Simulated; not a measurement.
# C2H8FNSi: molecular dynamics, part 2 of 2

The plan is to follow the molecule's vibrations and see whether its bonds hold. The start is relaxed first. Runs: 162 steps of 0.25 fs at constant energy (fourth-order Milne integrator), with velocities drawn for 500 K; 166 steps of 0.25 fs under a Langevin thermostat at 500 K; 40 steps of 3 fs under a Langevin thermostat at 400 K. SMILES of the start: CN(C)[SiH2]F.

RKS PBE/6-31G. Earlier steps stand in the parts before.

**8. The log goes on: dynamics from the last frame of an earlier run**

The log, continued, cut to the lines that bear on the results:

```text
md step    83: t =    20.75 fs  T =   424.1 K  F+E_penalty+E_count = -14275.33502319 eV  E_kin = 0.712638 eV  (22 SCF iters)
[...]
md step   104: t =    26.00 fs  T =   388.4 K  F+E_penalty+E_count = -14275.26223066 eV  E_kin = 0.652665 eV  (25 SCF iters)
[...]
md step   125: t =    31.25 fs  T =   337.6 K  F+E_penalty+E_count = -14275.10900296 eV  E_kin = 0.567350 eV  (25 SCF iters)
[...]
md step   146: t =    36.50 fs  T =   350.4 K  F+E_penalty+E_count = -14275.18661811 eV  E_kin = 0.588811 eV  (25 SCF iters)
[...]
md step   165: t =    41.25 fs  T =   418.0 K  F+E_penalty+E_count = -14275.31497283 eV  E_kin = 0.702437 eV  (26 SCF iters)
[...]
md step   166: t =    41.50 fs  T =   435.2 K  F+E_penalty+E_count = -14275.29828343 eV  E_kin = 0.731306 eV  (26 SCF iters)
Total energy: -14275.29831685 eV, -524.6075369996 hartree
[...]
Atom 3 at    -0.828877     1.454227    -0.386885 Å, force    -0.876433     1.455088    -0.497214 eV/Å
Atom 4 at    -2.194606     1.244229    -0.964251 Å, force     0.309602    -0.915284     0.798035 eV/Å
Atom 5 at    -2.731809     0.388252    -0.466877 Å, force     0.752153     0.200090    -0.191577 eV/Å
Atom 6 at    -2.821582     2.068219    -0.713687 Å, force    -0.666113     1.393457     0.069760 eV/Å
Atom 7 at    -2.245755     1.055710    -2.042413 Å, force     0.315953     0.061856    -0.368630 eV/Å
Atom 8 at    -0.077839     2.737243    -0.716743 Å, force    -0.264206    -1.197781     0.772005 eV/Å
Atom 9 at     0.598671     2.522024    -1.608899 Å, force    -0.561858     0.939377     0.911087 eV/Å
Atom 10 at    -0.783528     3.578651    -0.807497 Å, force    -0.214412    -0.191592    -0.896447 eV/Å
Atom 11 at     0.426839     3.060277     0.232048 Å, force     0.600949    -0.526235    -0.705072 eV/Å
Atom 12 at    -1.097634    -0.818115     0.815921 Å, force    -0.136349    -0.117986     0.028546 eV/Å
Dipole moment:    -0.273432     0.489280     0.180914 e Å
```

It took 9.3 min on 1 thread of Arm Neoverse V2, shared host; peak memory 0.12 GiB.

**9. What the atoms did**

The trajectory, every 12 steps (energies from step 0):

```tsv
time (fs)	T (K)	potential energy change (meV/atom)
0.0	462	0.0
3.0	421	7.9
6.0	396	15.0
9.0	428	10.4
12.0	457	8.1
15.0	429	6.4
18.0	445	2.8
21.0	433	10.3
24.0	509	2.3
27.0	317	21.7
30.0	368	24.9
33.0	370	23.3
36.0	373	20.4
39.0	389	17.5
41.5	435	13.7
```

time (fs), T (K) and a bar:
```
      0.0        462 ######################
      1.8        473 #######################
      3.5        395 ############
      5.5        404 #############
      7.2        393 ###########
      9.0        428 #################
     10.8        472 #######################
     12.8        422 ################
     14.5        426 #################
     16.2        425 ################
     18.0        445 ###################
     19.8        409 ##############
     21.8        484 #########################
     23.5        516 ##############################
     25.2        452 ####################
     27.0        317 
     28.8        338 ###
     30.8        343 ####
     32.5        364 #######
     34.2        383 ##########
     36.0        373 ########
     38.0        356 ######
     39.8        407 ##############
     41.5        435 ##################
```

**10. Snapshots as a file**

Positions (Å) and forces (eV/Å):

```xyz
13
time_fs=5.2 T=416 dE=0.1859
Si    0.003    0.029    0.105    0.980    0.690    0.725
H     1.041    0.536    1.250   -0.888   -0.428   -1.164
F     0.891   -0.783   -1.153   -0.016    0.294    0.200
N    -0.887    1.500   -0.410   -0.792   -0.478   -0.780
C    -2.188    1.346   -1.236    1.360    1.864    0.740
H    -2.633    0.414   -0.900   -0.678   -0.096    0.138
H    -2.752    2.310   -1.019   -0.122   -1.196    0.118
H    -2.097    1.346   -2.350    0.567   -0.234    0.299
C    -0.193    2.806   -0.529   -0.384   -1.020   -3.268
H     0.202    2.938   -1.595    0.062   -0.348    0.647
H    -0.850    3.666   -0.508   -0.705    0.403    1.060
H     0.659    2.838    0.096    0.939    0.290    1.274
H    -0.873   -1.097    0.597   -0.324    0.259    0.012
13
time_fs=10.5 T=473 dE=0.0994
Si   -0.002    0.045    0.114    0.017   -0.314   -0.407
H     0.863    0.605    1.144    0.987    0.219    0.554
F     0.838   -0.788   -1.143    0.295    0.157   -0.039
N    -0.850    1.482   -0.407   -1.550    0.166   -1.363
C    -2.175    1.333   -1.198    1.263   -0.064    1.825
H    -2.736    0.458   -0.792    0.358    0.252   -0.397
H    -2.725    2.223   -0.944   -0.794    0.765    0.232
H    -2.087    1.327   -2.279    0.383   -0.392   -0.634
C    -0.162    2.806   -0.580    1.111   -1.107    0.059
H     0.371    2.851   -1.579   -0.594    0.202    0.425
H    -0.929    3.623   -0.513    0.750   -0.303    0.288
H     0.718    2.831    0.180   -1.538    0.418   -0.688
H    -0.785   -1.096    0.656   -0.687    0.000    0.145
13
time_fs=15.5 T=434 dE=0.0591
Si   -0.016    0.061    0.117    0.411   -0.628    0.566
H     0.900    0.672    1.112    0.677   -0.088    0.206
F     0.788   -0.781   -1.138    0.416   -0.112   -0.227
N    -0.840    1.466   -0.432   -1.079    0.873   -0.620
C    -2.143    1.328   -1.134    0.103    1.132   -0.340
H    -2.736    0.493   -0.745    0.284   -0.588   -0.057
H    -2.802    2.212   -0.875    0.603   -0.296   -0.574
H    -1.973    1.234   -2.253   -0.562    0.148    0.799
C    -0.123    2.787   -0.615   -1.479   -1.806    0.712
H     0.460    2.801   -1.524   -0.066    0.548   -0.900
H    -0.866    3.556   -0.414   -0.258    0.618   -0.817
H     0.540    2.886    0.202    1.351   -0.009    1.246
H    -0.830   -1.054    0.720   -0.402    0.208    0.006
13
time_fs=20.8 T=424 dE=0.1407
Si   -0.025    0.072    0.131    1.232    0.159    1.818
H     1.097    0.720    1.114   -0.899   -0.840   -0.896
F     0.750   -0.767   -1.136    0.334   -0.406   -0.229
N    -0.849    1.468   -0.461    1.391    1.092    1.091
C    -2.117    1.328   -1.070   -1.068   -1.689   -0.456
H    -2.628    0.393   -0.712    0.212    0.480    0.141
H    -2.802    2.144   -0.920   -0.419    0.902    0.203
H    -1.969    1.137   -2.116   -0.364    0.181   -1.468
C    -0.102    2.734   -0.625   -0.120    1.419    0.768
H     0.510    2.844   -1.597   -0.717   -0.206    1.143
H    -0.850    3.595   -0.544    0.555   -0.745   -0.536
H     0.546    2.949    0.308   -0.354   -0.675   -1.335
H    -0.992   -0.931    0.782    0.216    0.328   -0.243
13
time_fs=26.0 T=388 dE=0.2135
Si   -0.040    0.075    0.153    0.470    0.276   -0.238
H     1.112    0.594    0.918    0.353    0.015    0.634
F     0.714   -0.753   -1.140    0.076   -0.676   -0.177
N    -0.830    1.489   -0.464    0.197   -0.587    1.214
C    -2.127    1.293   -1.025   -1.014    0.593   -2.275
H    -2.527    0.349   -0.624   -0.522    0.221    0.160
H    -2.841    2.186   -0.919    0.731   -0.997    0.267
H    -2.032    1.108   -2.154   -0.369    0.250    0.731
C    -0.099    2.697   -0.607   -1.198    1.400   -1.747
H     0.492    2.813   -1.496    1.017   -0.679   -1.343
H    -0.785    3.532   -0.818   -0.406    0.335    0.913
H     0.569    2.895    0.182    0.753    0.394    1.679
H    -1.123   -0.720    0.780   -0.087   -0.546    0.182
13
time_fs=31.0 T=347 dE=0.3611
Si   -0.045    0.071    0.169   -0.033   -0.080   -0.084
H     1.192    0.464    0.867    0.248    0.193    0.879
F     0.675   -0.747   -1.139    0.050   -0.947   -0.461
N    -0.803    1.495   -0.445   -1.703   -1.502    0.608
C    -2.160    1.265   -1.021    1.342   -0.417    0.925
H    -2.557    0.363   -0.503   -0.248    0.406   -0.415
H    -2.761    2.122   -0.842   -1.063    1.123    0.498
H    -2.146    1.122   -2.089    0.117   -0.423   -0.990
C    -0.102    2.696   -0.616    2.181    1.654   -2.512
H     0.569    2.658   -1.595   -0.669    0.114    1.272
H    -0.823    3.510   -0.912    0.566    0.001    1.050
H     0.659    2.881    0.226   -1.299    0.270   -0.792
H    -1.231   -0.652    0.788    0.510   -0.390    0.023
13
time_fs=36.2 T=364 dE=0.2775
Si   -0.048    0.058    0.180    1.514   -0.143    1.580
H     1.321    0.330    1.018   -1.524   -0.032   -0.392
F     0.634   -0.751   -1.132    0.329   -1.064   -0.839
N    -0.800    1.475   -0.412   -1.983    0.036   -0.128
C    -2.181    1.234   -0.994    0.179    2.467    0.393
H    -2.630    0.401   -0.458   -0.198   -0.497    0.007
H    -2.811    2.162   -0.724    0.544   -0.989   -0.490
H    -2.243    1.084   -2.110    0.313    0.000    0.671
C    -0.076    2.721   -0.663   -1.281   -0.192    0.635
H     0.511    2.519   -1.522    1.233    0.643   -1.338
H    -0.802    3.538   -0.845    0.251   -0.035   -0.011
H     0.533    2.963    0.221    0.179    0.132   -0.102
H    -1.225   -0.680    0.796    0.444   -0.328    0.014
13
time_fs=41.5 T=435 dE=0.1775
Si   -0.038    0.047    0.198    0.014   -0.922    0.449
H     1.129    0.178    1.106    0.271    0.523    0.320
F     0.604   -0.773   -1.138    0.456   -0.702   -0.690
N    -0.829    1.454   -0.387   -0.876    1.455   -0.497
C    -2.195    1.244   -0.964    0.310   -0.915    0.798
H    -2.732    0.388   -0.467    0.752    0.200   -0.192
H    -2.822    2.068   -0.714   -0.666    1.393    0.070
H    -2.246    1.056   -2.042    0.316    0.062   -0.369
C    -0.078    2.737   -0.717   -0.264   -1.198    0.772
H     0.599    2.522   -1.609   -0.562    0.939    0.911
H    -0.783    3.579   -0.807   -0.214   -0.192   -0.896
H     0.427    3.060    0.232    0.601   -0.526   -0.705
H    -1.098   -0.818    0.816   -0.136   -0.118    0.029
```

On run 2: Against a set 500 K the second half averages 393 K with a spread of 53 K; 17 meV/atom has gone into potential energy, and a thermostat that acts over some 100 fs has not made it up in 42 fs. The bonds all hold.

**11. Run 3**

40 steps of 3 fs under a Langevin thermostat at 400 K, from the relaxed start.

File input.yaml:

```yaml
crystal:
  periodic: [false, false, false]
  atoms:
    - { symbol: Si, position_ang: [-0.023861, 0.02957, 0.06965] }
    - { symbol: H, position_ang: [0.927947, 0.482385, 1.148833] }
    - { symbol: F, position_ang: [0.955542, -0.766197, -1.109718] }
    - { symbol: "N", position_ang: [-0.874098, 1.464077, -0.489412] }
    - { symbol: C, position_ang: [-2.163819, 1.381546, -1.185664] }
    - { symbol: H, position_ang: [-2.604797, 0.381688, -1.04184] }
    - { symbol: H, position_ang: [-2.868385, 2.132268, -0.777586] }
    - { symbol: H, position_ang: [-2.064132, 1.563442, -2.275326] }
    - { symbol: C, position_ang: [-0.229604, 2.782209, -0.533768] }
    - { symbol: H, position_ang: [0.047084, 3.07972, -1.56597] }
    - { symbol: H, position_ang: [-0.910757, 3.554959, -0.126967] }
    - { symbol: H, position_ang: [0.686488, 2.773189, 0.079469] }
    - { symbol: H, position_ang: [-1.076207, -0.975056, 0.468199] }
basis:
  gaussian: { orbitals: "6-31G" }
hamiltonian:
  xc: pbe
md:
  timestep: 3.0
  n_steps: 40
  ensemble: nvt_langevin
  temperature: 400.0
  initial_velocities: maxwell_boltzmann
  seed: 612011
  friction: 0.02
```

Command:

```bash
> dft run input.yaml --threads 1 --pin off --max-ram 2048MiB --backend cpu --events-out ev --progress --plain --runs-dir out
```

What it wrote, cut to the lines that bear on the results:

```text
Warning: RAYON_NUM_THREADS=1 ignored (pool sized by the plan → 1); use --threads N
[...]
[... 1 set-up line as earlier in the session ...]
[...]
939 factors; integrals over basis functions are off by at most 1.5e-4 eV
[...]
mean field -14275.87377677 eV, -524.6286847616 hartree, gradient 6.8e-5 eV, S^2 0.000000; 0 other end points of the search recorded, 0 dependent functions left out
[...]
reference -14275.87381057 eV, -524.6286860036 hartree; 25, 25 occupied and 40, 40 virtual orbitals, 939 factors
md step     0: t =     0.00 fs  T =   369.2 K  F+E_penalty+E_count = -14275.87377677 eV  E_kin = 0.620448 eV  (24 SCF iters)
[...]
md step    10: t =    30.00 fs  T =   302.3 K  F+E_penalty+E_count = -14273.89900304 eV  E_kin = 0.507948 eV  (29 SCF iters)
[...]
md step    20: t =    60.00 fs  T = 34846.1 K  F+E_penalty+E_count = -14259.06533732 eV  E_kin = 58.554731 eV  (48 SCF iters)
[...]
Atom 3 at    -1.764917     2.032719     0.536670 Å, force     0.188425    -3.420615     1.395373 eV/Å
Atom 4 at    -2.550354     0.733381     0.904767 Å, force     2.351574     4.948012    -1.553595 eV/Å
Atom 5 at   -10.439069   -41.469161    -5.004564 Å, force     0.000002     0.000005     0.000003 eV/Å
Atom 6 at    -7.985540     2.170391   -10.833527 Å, force    -0.000007    -0.000040     0.000097 eV/Å
Atom 7 at    29.974221    41.433906   -10.158123 Å, force    -0.000003     0.000002     0.000004 eV/Å
Atom 8 at    -0.512878     2.457352     0.414798 Å, force    -2.674533    -1.721009     0.298757 eV/Å
Atom 9 at    -0.022872    10.879147   -21.591622 Å, force    -0.000004     0.000005     0.000001 eV/Å
Atom 10 at     0.965825     5.166863     0.894865 Å, force    -0.232855    -0.351462    -0.093523 eV/Å
Atom 11 at     5.615115     2.748476    -4.376450 Å, force    -0.000136    -0.000112     0.000437 eV/Å
Atom 12 at    -1.531141    -0.003448    -0.601646 Å, force     0.421130    -0.087571     0.931022 eV/Å
Dipole moment:    -0.321202    -0.477519     1.169504 e Å
```

Wall time 21 min (1 thread of Arm Neoverse V2, shared host); peak memory 0.12 GiB.

**12. Frames and traces**

One step in 3; energies are changes from step 0:

```tsv
time (fs)	T (K)	potential energy change (meV/atom)
0.0	369	0.0
9.0	293	72.3
18.0	298	118.0
27.0	605	109.2
36.0	2091	283.4
45.0	7241	629.1
54.0	45361	1100.6
63.0	31409	1268.4
72.0	43235	1617.3
81.0	79910	1889.8
90.0	57399	2248.9
99.0	42536	2400.0
108.0	28459	2560.6
117.0	20130	2463.3
120.0	18445	2474.7
```

time (fs), T (K) and a bar:
```
      0.0        369 
      6.0        257 
      9.0        293 
     15.0        418 
     21.0        413 
     27.0        605 
     30.0        302 
     36.0       2091 #
     42.0       8477 ###
     48.0       6994 ##
     51.0      13975 ####
     57.0      39520 #############
     63.0      31409 ##########
     69.0      25990 ########
     72.0      43235 ##############
     78.0      91822 ##############################
     84.0      71445 #######################
     90.0      57399 ###################
     93.0      49520 ################
     99.0      42536 ##############
    105.0      32202 ##########
    111.0      26414 #########
    114.0      23201 ########
    120.0      18445 ######
```

Bonds that form or break, judged by distance (formed within 1.15 times the sum of covalent radii and held on average over 12 fs, broken when stretched by half; pairs already stretched at the start don't count as bonds):

```tsv
time (fs)	bond	event
39.0	C9–H10	breaks
54.0	C5–H6	breaks
54.0	C5–H8	breaks
78.0	C5–H7	breaks
90.0	C9–H11	breaks
99.0	C9–H12	breaks
114.0	Si1–N4	breaks
```

On run 3: The temperature runs away to 98957 K: the integration has become unstable, and nothing after that is physical.

**13. Summary of results**

What follows sums up all 2 parts.

| quantity | value |
| --- | --- |
| relaxation of the start | 10 moves, 0.757 eV lower |
| run 1: length | 162 steps of 0.25 fs |
| run 1: temperature, first and last step | 500 and 220 K |
| run 1: temperature, second half | mean 245 K, from 175 to 359 K |
| run 1: potential energy, second half | +28 meV/atom from this run's first step |
| run 1: largest change of the total energy | 0.00 meV/atom |
| run 1: bonds formed or broken | 0 |
| run 2: length | 166 steps of 0.25 fs |
| run 2: temperature, first and last step | 462 and 435 K |
| run 2: temperature, second half | mean 393 K, from 317 to 516 K |
| run 2: potential energy, second half | +17 meV/atom from this run's first step |
| run 2: bonds formed or broken | 0 |
| run 3: length | 40 steps of 3 fs |
| run 3: temperature, first and last step | 369 and 18445 K |
| run 3: temperature, second half | mean 45121 K, from 18445 to 98957 K |
| run 3: potential energy, second half | +2013 meV/atom from this run's first step |
| run 3: bonds formed or broken | 7 |

In words: Mean temperatures of the second halves: 245 K, 393 K, none that means anything (unstable run). Bonds changed in run 3 (an artefact of the unstable or too long step). The nuclei move classically, without zero-point motion, which matters most for hydrogen. The basis is very small, so the numbers are rough.
